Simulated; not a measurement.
# Cl2F2H2OZr: reaction (ligand exchange), part 3 of 4

Aim: the minimum-energy path and barrier of the reaction (ligand exchange). The ends are relaxed first, then joined by a nudged elastic band. Meant to form: Zr1–Cl7, H8–O2; to break: Zr1–O2, H8–Cl7. The start is a guess near the saddle point, from which both ends are pulled out.

RKS PBE0-D4/def2-SVP. Earlier steps stand in the parts before.

## 6. End point B

It starts where the restrained run ended.

Input file input.yaml:

```yaml
crystal:
  periodic: [false, false, false]
  atoms:
    - { symbol: Zr, position_ang: [0.451976, 0.358628, -0.428084] }
    - { symbol: O, position_ang: [-0.623514, 0.141886, 2.631521] }
    - { symbol: H, position_ang: [-1.419799, 0.66262, 2.802381] }
    - { symbol: F, position_ang: [1.316536, 0.574859, -2.080354] }
    - { symbol: Cl, position_ang: [-1.645246, 1.347451, -0.707768] }
    - { symbol: F, position_ang: [0.351084, -1.50599, -0.218171] }
    - { symbol: Cl, position_ang: [1.890299, 1.561202, 1.192062] }
    - { symbol: H, position_ang: [0.118565, 0.743545, 2.866014] }
basis:
  gaussian: { orbitals: def2-SVP }
hamiltonian:
  xc: pbe0
  dispersion: d4
relax:
  f_tol: 0.03
  max_steps: 50
output:
  orbitals: {}
```

Command:

```console
> dft run input.yaml --threads 4 --pin off --max-ram 5120MiB --backend cpu --events-out ev --progress --plain --runs-dir out
```

Standard output:

```text
Warning: RAYON_NUM_THREADS=4 ignored (pool sized by the plan → 4); use --threads N
The last accepted step is kept in <dir> (removed where the run ends without a failure and the disk answers)
Engine: dft, aarch64-unknown-linux-gnu
Functional definition: PBE0
  parameter a = 0.25
  parameter kappa = 0.804
  parameter beta = 0.06672455060314922
  exchange = (1 - a)*pbe_x(kappa = kappa, mu = beta*pi^2/3) + a*exact_x
  correlation = pbe_c(beta = beta)
1218 factors; integrals over basis functions are off by at most 3.0e-4 eV
mean field evaluation 1: about -33811.3615 eV, gradient 6.5e1 eV
mean field evaluation 2: about -33778.0074 eV, gradient 1.6e2 eV
mean field evaluation 4: about -33818.5808 eV, gradient 8.3e0 eV
mean field evaluation 8: about -33818.7430 eV, gradient 9.7e-2 eV
mean field evaluation 16: about -33818.7430 eV, gradient 2.1e-5 eV
mean field -33818.74300630 eV, -1242.8158823141 hartree, gradient 2.1e-5 eV, S^2 0.000000; 0 other end points of the search recorded, 0 dependent functions left out
the calculation of the forces begins
reference -33818.74306873 eV, -1242.8158846084 hartree; 37, 37 occupied and 82, 82 virtual orbitals, 1218 factors
relax step   1: F+E_penalty+E_count = -33818.92232884 eV  Δ(F+E_penalty+E_count) = +0.000e0 eV  max|allowed force component| = 1.333e0 eV/Å  Δτ_max = 0.0000 Å  (29 SCF iters, accepted)
these checks for a lower state are left out or cut short: starts, cluster_reference, orbital_swaps, neighbouring_geometries, increment
1218 factors; integrals over basis functions are off by at most 3.5e-4 eV
mean field -33818.91949505 eV, -1242.8223681561 hartree, gradient 1.4e-5 eV, S^2 0.000000; 0 other end points of the search recorded, 0 dependent functions left out
the calculation of the forces begins
reference -33818.91955772 eV, -1242.8223704594 hartree; 37, 37 occupied and 82, 82 virtual orbitals, 1218 factors
relax step   2: F+E_penalty+E_count = -33819.10649321 eV  Δ(F+E_penalty+E_count) = -1.842e-1 eV  max|allowed force component| = 1.276e0 eV/Å  Δτ_max = 0.1954 Å  (31 SCF iters, accepted)
these checks for a lower state are left out or cut short: starts, cluster_reference, orbital_swaps, neighbouring_geometries, increment
1218 factors; integrals over basis functions are off by at most 3.9e-4 eV
mean field -33819.11002396 eV, -1242.8293699645 hartree, gradient 9.4e-6 eV, S^2 0.000000; 0 other end points of the search recorded, 0 dependent functions left out
the calculation of the forces begins
reference -33819.11008690 eV, -1242.8293722775 hartree; 37, 37 occupied and 82, 82 virtual orbitals, 1218 factors
relax step   3: F+E_penalty+E_count = -33819.30007263 eV  Δ(F+E_penalty+E_count) = -1.936e-1 eV  max|allowed force component| = 1.294e0 eV/Å  Δτ_max = 0.1924 Å  (32 SCF iters, accepted)
these checks for a lower state are left out or cut short: starts, cluster_reference, orbital_swaps, neighbouring_geometries, increment
1218 factors; integrals over basis functions are off by at most 3.8e-4 eV
mean field evaluation 32: about -33819.0396 eV, gradient 9.1e0 eV
mean field -33819.28785635 eV, -1242.8359051842 hartree, gradient 1.4e-5 eV, S^2 0.000000; 0 other end points of the search recorded, 0 dependent functions left out
the calculation of the forces begins
reference -33819.28791984 eV, -1242.8359075175 hartree; 37, 37 occupied and 82, 82 virtual orbitals, 1218 factors
relax step   4: F+E_penalty+E_count = -33819.48105467 eV  Δ(F+E_penalty+E_count) = -1.810e-1 eV  max|allowed force component| = 1.707e0 eV/Å  Δτ_max = 0.1953 Å  (32 SCF iters, accepted)
these checks for a lower state are left out or cut short: starts, cluster_reference, orbital_swaps, neighbouring_geometries, increment
1218 factors; integrals over basis functions are off by at most 3.6e-4 eV
mean field -33819.34248711 eV, -1242.8379128275 hartree, gradient 9.9e-6 eV, S^2 0.000000; 0 other end points of the search recorded, 0 dependent functions left out
the calculation of the forces begins
reference -33819.34255042 eV, -1242.8379151543 hartree; 37, 37 occupied and 82, 82 virtual orbitals, 1218 factors
relax step   5: F+E_penalty+E_count = -33819.53695883 eV  Δ(F+E_penalty+E_count) = -5.590e-2 eV  max|allowed force component| = 1.066e0 eV/Å  Δτ_max = 0.1144 Å  (32 SCF iters, accepted)
these checks for a lower state are left out or cut short: starts, cluster_reference, orbital_swaps, neighbouring_geometries, increment
1218 factors; integrals over basis functions are off by at most 3.2e-4 eV
mean field -33819.36695772 eV, -1242.8388121061 hartree, gradient 1.2e-5 eV, S^2 0.000000; 0 other end points of the search recorded, 0 dependent functions left out
the calculation of the forces begins
reference -33819.36702140 eV, -1242.8388144462 hartree; 37, 37 occupied and 82, 82 virtual orbitals, 1218 factors
relax step   6: F+E_penalty+E_count = -33819.56105185 eV  Δ(F+E_penalty+E_count) = -2.409e-2 eV  max|allowed force component| = 1.516e-1 eV/Å  Δτ_max = 0.2000 Å  (31 SCF iters, accepted)
these checks for a lower state are left out or cut short: starts, cluster_reference, orbital_swaps, neighbouring_geometries, increment
1218 factors; integrals over basis functions are off by at most 3.3e-4 eV
mean field -33819.37019448 eV, -1242.8389310546 hartree, gradient 2.0e-5 eV, S^2 0.000000; 0 other end points of the search recorded, 0 dependent functions left out
the calculation of the forces begins
reference -33819.37025796 eV, -1242.8389333876 hartree; 37, 37 occupied and 82, 82 virtual orbitals, 1218 factors
relax step   7: F+E_penalty+E_count = -33819.56488067 eV  Δ(F+E_penalty+E_count) = -3.829e-3 eV  max|allowed force component| = 1.833e-1 eV/Å  Δτ_max = 0.0969 Å  (31 SCF iters, accepted)
these checks for a lower state are left out or cut short: starts, cluster_reference, orbital_swaps, neighbouring_geometries, increment
1218 factors; integrals over basis functions are off by at most 3.3e-4 eV
mean field evaluation 64: about -33819.3745 eV, gradient 6.3e-4 eV
mean field -33819.37445915 eV, -1242.8390877785 hartree, gradient 2.0e-5 eV, S^2 0.000000; 0 other end points of the search recorded, 0 dependent functions left out
the calculation of the forces begins
reference -33819.37452262 eV, -1242.8390901110 hartree; 37, 37 occupied and 82, 82 virtual orbitals, 1218 factors
relax step   8: F+E_penalty+E_count = -33819.56911735 eV  Δ(F+E_penalty+E_count) = -4.237e-3 eV  max|allowed force component| = 1.283e-1 eV/Å  Δτ_max = 0.0590 Å  (32 SCF iters, accepted)
these checks for a lower state are left out or cut short: starts, cluster_reference, orbital_swaps, neighbouring_geometries, increment
1218 factors; integrals over basis functions are off by at most 3.3e-4 eV
mean field -33819.37724321 eV, -1242.8391900909 hartree, gradient 1.9e-5 eV, S^2 0.000000; 0 other end points of the search recorded, 0 dependent functions left out
the calculation of the forces begins
reference -33819.37730658 eV, -1242.8391924197 hartree; 37, 37 occupied and 82, 82 virtual orbitals, 1218 factors
relax step   9: F+E_penalty+E_count = -33819.57211501 eV  Δ(F+E_penalty+E_count) = -2.998e-3 eV  max|allowed force component| = 4.195e-2 eV/Å  Δτ_max = 0.0891 Å  (31 SCF iters, accepted)
these checks for a lower state are left out or cut short: starts, cluster_reference, orbital_swaps, neighbouring_geometries, increment
1218 factors; integrals over basis functions are off by at most 3.1e-4 eV
mean field -33819.37510734 eV, -1242.8391115989 hartree, gradient 2.2e-5 eV, S^2 0.000000; 0 other end points of the search recorded, 0 dependent functions left out
the calculation of the forces begins
reference -33819.37517064 eV, -1242.8391139252 hartree; 37, 37 occupied and 82, 82 virtual orbitals, 1218 factors
relax step  10: F+E_penalty+E_count = -33819.56974283 eV  Δ(F+E_penalty+E_count) = +2.372e-3 eV  max|allowed force component| = 4.404e-1 eV/Å  Δτ_max = 0.1249 Å  (31 SCF iters, rejected (line search))
these checks for a lower state are left out or cut short: starts, cluster_reference, orbital_swaps, neighbouring_geometries, increment
1218 factors; integrals over basis functions are off by at most 3.3e-4 eV
mean field -33819.37821001 eV, -1242.8392256201 hartree, gradient 1.9e-5 eV, S^2 0.000000; 0 other end points of the search recorded, 0 dependent functions left out
the calculation of the forces begins
reference -33819.37827335 eV, -1242.8392279478 hartree; 37, 37 occupied and 82, 82 virtual orbitals, 1218 factors
relax step  11: F+E_penalty+E_count = -33819.57293787 eV  Δ(F+E_penalty+E_count) = -8.229e-4 eV  max|allowed force component| = 7.118e-3 eV/Å  Δτ_max = 0.0444 Å  (32 SCF iters, accepted)
these checks for a lower state are left out or cut short: starts, cluster_reference, orbital_swaps, neighbouring_geometries, increment
1218 factors; integrals over basis functions are off by at most 3.3e-4 eV
mean field -33819.37827784 eV, -1242.8392281126 hartree, gradient 1.9e-5 eV, S^2 0.000000; 0 other end points of the search recorded, 0 dependent functions left out
the calculation of the forces begins
reference -33819.37834116 eV, -1242.8392304395 hartree; 37, 37 occupied and 82, 82 virtual orbitals, 1218 factors
relax step  12: F+E_penalty+E_count = -33819.57300917 eV  Δ(F+E_penalty+E_count) = -7.130e-5 eV  max|allowed force component| = 5.776e-2 eV/Å  Δτ_max = 0.0434 Å  (32 SCF iters, accepted)
these checks for a lower state are left out or cut short: starts, cluster_reference, orbital_swaps, neighbouring_geometries, increment
1218 factors; integrals over basis functions are off by at most 3.3e-4 eV
mean field evaluation 96: about -33819.3286 eV, gradient 2.4e-3 eV
mean field -33819.37822359 eV, -1242.8392261189 hartree, gradient 2.0e-5 eV, S^2 0.000000; 0 other end points of the search recorded, 0 dependent functions left out
the calculation of the forces begins
reference -33819.37828692 eV, -1242.8392284465 hartree; 37, 37 occupied and 82, 82 virtual orbitals, 1218 factors
relax step  13: F+E_penalty+E_count = -33819.57278375 eV  Δ(F+E_penalty+E_count) = +2.254e-4 eV  max|allowed force component| = 9.161e-2 eV/Å  Δτ_max = 0.0113 Å  (33 SCF iters, rejected (line search))
these checks for a lower state are left out or cut short: starts, cluster_reference, orbital_swaps, neighbouring_geometries, increment
1218 factors; integrals over basis functions are off by at most 3.3e-4 eV
mean field -33819.37838155 eV, -1242.8392319238 hartree, gradient 1.5e-5 eV, S^2 0.000000; 0 other end points of the search recorded, 0 dependent functions left out
the calculation of the forces begins
reference -33819.37844487 eV, -1242.8392342509 hartree; 37, 37 occupied and 82, 82 virtual orbitals, 1218 factors
relax step  14: F+E_penalty+E_count = -33819.57309253 eV  Δ(F+E_penalty+E_count) = -8.336e-5 eV  max|allowed force component| = 1.405e-2 eV/Å  Δτ_max = 0.0056 Å  (25 SCF iters, accepted)
1218 factors; integrals over basis functions are off by at most 3.3e-4 eV
mean field -33819.37838155 eV, -1242.8392319238 hartree, gradient 1.5e-5 eV, S^2 0.000000; 1 other end points of the search recorded, 0 dependent functions left out
the calculation of the forces begins
reference -33819.37844487 eV, -1242.8392342509 hartree; 37, 37 occupied and 82, 82 virtual orbitals, 1218 factors
Total energy: -33819.57315585 eV, -1242.8463897476 hartree
Atom 0 at     0.394089     0.364535    -0.071209 Å, force    -0.000623    -0.003057     0.002009 eV/Å
Atom 1 at    -0.485686     0.288088     2.113784 Å, force    -0.006871     0.008807     0.006921 eV/Å
Atom 2 at    -1.384060     0.630862     2.218350 Å, force     0.014051    -0.005914    -0.000598 eV/Å
Atom 3 at     1.083504     0.630874    -1.810104 Å, force     0.000441    -0.000133    -0.000374 eV/Å
Atom 4 at    -1.760885     1.326404    -0.396108 Å, force    -0.001536     0.001281    -0.000675 eV/Å
Atom 5 at     0.429978    -1.520629     0.037340 Å, force    -0.000628     0.000742    -0.000419 eV/Å
Atom 6 at     2.098133     1.484265     1.159822 Å, force     0.002157     0.001866     0.000465 eV/Å
Atom 7 at     0.064828     0.679802     2.805725 Å, force    -0.006992    -0.003592    -0.007329 eV/Å
Dipole moment:    -0.373275     0.110898     0.916823 e Å
```

Wall time 39 s (4 threads of Arm Neoverse V1, shared host); peak memory 0.31 GiB.

Relaxation path:

| step | energy from step 1 (eV) | largest force component (eV/Å) |
| --- | --- | --- |
| 1 | 0.0000 | 1.3331 |
| 2 | -0.1842 | 1.2755 |
| 3 | -0.3777 | 1.2935 |
| 4 | -0.5587 | 1.7065 |
| 5 | -0.6146 | 1.0658 |
| 6 | -0.6387 | 0.1516 |
| 7 | -0.6426 | 0.1833 |
| 8 | -0.6468 | 0.1283 |
| 9 | -0.6498 | 0.0419 |
| 10x | -0.6474 | 0.4404 |
| 11 | -0.6506 | 0.0071 |
| 12 | -0.6507 | 0.0578 |
| 13x | -0.6505 | 0.0916 |
| 14 | -0.6508 | 0.0141 |

Step 1 is the start. 2 steps were tried and not accepted (10, 13; marked x where the table lists them).

After: Bond lengths: Zr1–O2 2.357 Å, O2–H3 0.967 Å, Zr1–F4 1.889 Å, Zr1–Cl5 2.382 Å, Zr1–F6 1.889 Å, Zr1–Cl7 2.382 Å, O2–H8 0.967 Å. Angles: Zr1–O2–H3 115.8°, Zr1–O2–H8 116.0°, H3–O2–H8 107.9°, O2–Zr1–F4 173.7°, O2–Zr1–Cl5 78.6°, O2–Zr1–F6 85.5°, O2–Zr1–Cl7 78.6°, F4–Zr1–Cl5 98.5°, F4–Zr1–F6 100.8°, F4–Zr1–Cl7 98.5°, Cl5–Zr1–F6 115.3°, Cl5–Zr1–Cl7 121.9°, F6–Zr1–Cl7 115.2°.

Pairs that crossed the distance rule for bonds on the way: came closer Zr1–O2.

## 7. Nudged elastic band

crystal.atoms is end A as relaxed above, and neb.final_atoms is end B, turned to lie on A. With 7 inner images the band has 9 in all. The start path is listed, through a guess of the saddle.

Input file input.yaml:

```yaml
crystal:
  periodic: [false, false, false]
  atoms:
    - { symbol: Zr, position_ang: [-0.054324, 0.104059, 0.027704] }
    - { symbol: O, position_ang: [-0.249715, 0.087487, 1.978738] }
    - { symbol: H, position_ang: [-0.663536, -0.448843, 2.662035] }
    - { symbol: F, position_ang: [1.708956, -0.138393, -0.631005] }
    - { symbol: Cl, position_ang: [-1.384452, 1.69152, -1.101196] }
    - { symbol: F, position_ang: [-0.877834, -1.540289, -0.40569] }
    - { symbol: Cl, position_ang: [1.274714, 2.466086, 1.336192] }
    - { symbol: H, position_ang: [0.686091, 1.662573, 2.190823] }
basis:
  gaussian: { orbitals: def2-SVP }
hamiltonian:
  xc: pbe0
  dispersion: d4
neb:
  order_check: false
  images: 7
  f_tol: 0.05
  max_iterations: 60
  final_atoms:
    - { symbol: Zr, position_ang: [0.41921582, 0.2911786, -0.04620328] }
    - { symbol: O, position_ang: [-0.53533428, 0.40932422, 2.10528884] }
    - { symbol: H, position_ang: [-1.42916572, 0.77616823, 2.14995133] }
    - { symbol: F, position_ang: [1.17255825, 0.40213592, -1.775408] }
    - { symbol: Cl, position_ang: [-1.70240883, 1.2634174, -0.52382742] }
    - { symbol: F, position_ang: [0.4109511, -1.57922673, 0.21538764] }
    - { symbol: Cl, position_ang: [2.10432233, 1.47545656, 1.14999918] }
    - { symbol: H, position_ang: [-0.00023867, 0.84574581, 2.78241272] }
  initial_path:
    images:
      - { positions_ang: [[-0.054324, 0.104059, 0.027704], [-0.249715, 0.087487, 1.978738], [-0.663536, -0.448843, 2.662035], [1.708956, -0.138393, -0.631005], [-1.384452, 1.69152, -1.101196], [-0.877834, -1.540289, -0.40569], [1.274714, 2.466086, 1.336192], [0.686091, 1.662573, 2.190823]] }
      - { positions_ang: [[-0.03913634, 0.07295329, 0.02402893], [-0.18466293, 0.07628102, 2.09209835], [-0.72111867, -0.39768006, 2.69112323], [1.74976245, -0.10580633, -0.63574829], [-1.34191663, 1.76723506, -1.04512711], [-0.8837669, -1.57202034, -0.45478978], [1.21254478, 2.46877727, 1.21107716], [0.64819424, 1.57446009, 2.17493852]] }
      - { positions_ang: [[-0.02394867, 0.04184758, 0.02035385], [-0.11961087, 0.06507504, 2.2054587], [-0.77870133, -0.34651712, 2.72021146], [1.7905689, -0.07321966, -0.64049158], [-1.29938126, 1.84295012, -0.98905822], [-0.88969981, -1.60375167, -0.50388956], [1.15037556, 2.47146854, 1.08596232], [0.61029749, 1.48634717, 2.15905404]] }
      - { positions_ang: [[-0.00876101, 0.01074187, 0.01667878], [-0.0545588, 0.05386907, 2.31881905], [-0.836284, -0.29535418, 2.74929969], [1.83137535, -0.04063299, -0.64523487], [-1.25684589, 1.91866518, -0.93298934], [-0.89563271, -1.63548301, -0.55298935], [1.08820633, 2.47415981, 0.96084748], [0.57240073, 1.39823426, 2.14316956]] }
      - { positions_ang: [[0.00642666, -0.02036384, 0.0130037], [0.01049326, 0.04266309, 2.4321794], [-0.89386667, -0.24419124, 2.77838791], [1.87218179, -0.00804632, -0.64997816], [-1.21431051, 1.99438024, -0.87692045], [-0.90156562, -1.66721434, -0.60208913], [1.02603711, 2.47685108, 0.83573264], [0.53450397, 1.31012135, 2.12728508]] }
      - { positions_ang: [[0.10962395, 0.05752177, -0.00179804], [-0.12596363, 0.13432837, 2.35045676], [-1.02769143, 0.01089863, 2.62127877], [1.69727591, 0.09449924, -0.93133562], [-1.33633509, 1.81163953, -0.78864719], [-0.57343644, -1.64521744, -0.39771994], [1.29560842, 2.22650245, 0.91429928], [0.40081831, 1.19402746, 2.29106699]] }
      - { positions_ang: [[0.21282124, 0.13540738, -0.01659979], [-0.26242051, 0.22599365, 2.26873412], [-1.1615162, 0.26598849, 2.46416962], [1.52237002, 0.1970448, -1.21269308], [-1.45835967, 1.62889882, -0.70037394], [-0.24530726, -1.62322054, -0.19335074], [1.56517972, 1.97615382, 0.99286591], [0.26713265, 1.07793358, 2.4548489]] }
      - { positions_ang: [[0.31601853, 0.21329299, -0.03140153], [-0.3988774, 0.31765893, 2.18701148], [-1.29534096, 0.52107836, 2.30706048], [1.34746414, 0.29959036, -1.49405054], [-1.58038425, 1.44615811, -0.61210068], [0.08282192, -1.60122364, 0.01101845], [1.83475102, 1.72580519, 1.07143254], [0.13344699, 0.96183969, 2.61863081]] }
      - { positions_ang: [[0.41921582, 0.2911786, -0.04620328], [-0.53533428, 0.40932422, 2.10528884], [-1.42916572, 0.77616823, 2.14995133], [1.17255825, 0.40213592, -1.775408], [-1.70240883, 1.2634174, -0.52382742], [0.4109511, -1.57922673, 0.21538764], [2.10432233, 1.47545656, 1.14999918], [-0.00023867, 0.84574581, 2.78241272]] }
```

Command:

```console
> dft run input.yaml --threads 4 --pin off --max-ram 5120MiB --backend cpu --events-out ev --progress --plain --runs-dir out
```

Standard output, cut to the lines that bear on the results:

```text
Warning: RAYON_NUM_THREADS=4 ignored (pool sized by the plan → 4); use --threads N
[...]
[... 1 set-up line as earlier in the session ...]
[...]
1221 factors; integrals over basis functions are off by at most 2.7e-4 eV
[...]
mean field -33818.47789017 eV, -1242.8061394762 hartree, gradient 4.8e-5 eV, S^2 0.000000; 0 other end points of the search recorded, 0 dependent functions left out
[...]
Atom 4 at    -1.360269     1.683339    -1.198461 Å, force    -0.000470     0.002268     0.001916 eV/Å
Atom 5 at    -0.849364    -1.457097    -0.248915 Å, force     0.000802    -0.005965    -0.001140 eV/Å
Atom 6 at     1.216344     2.370578     1.383332 Å, force     0.014174     0.017767    -0.023143 eV/Å
Atom 7 at     0.544740     1.408573     2.144461 Å, force    -0.001661     0.000464     0.028945 eV/Å
Dipole moment:    -0.127765    -0.175628     0.693137 e Å
this run last wrote the band of iteration 15 to <dir>
```

Run time: 4.6 min. Hardware: 4 threads of Arm Neoverse V1, shared host; peak memory 0.32 GiB.

(Continued in part 4 of 4.)
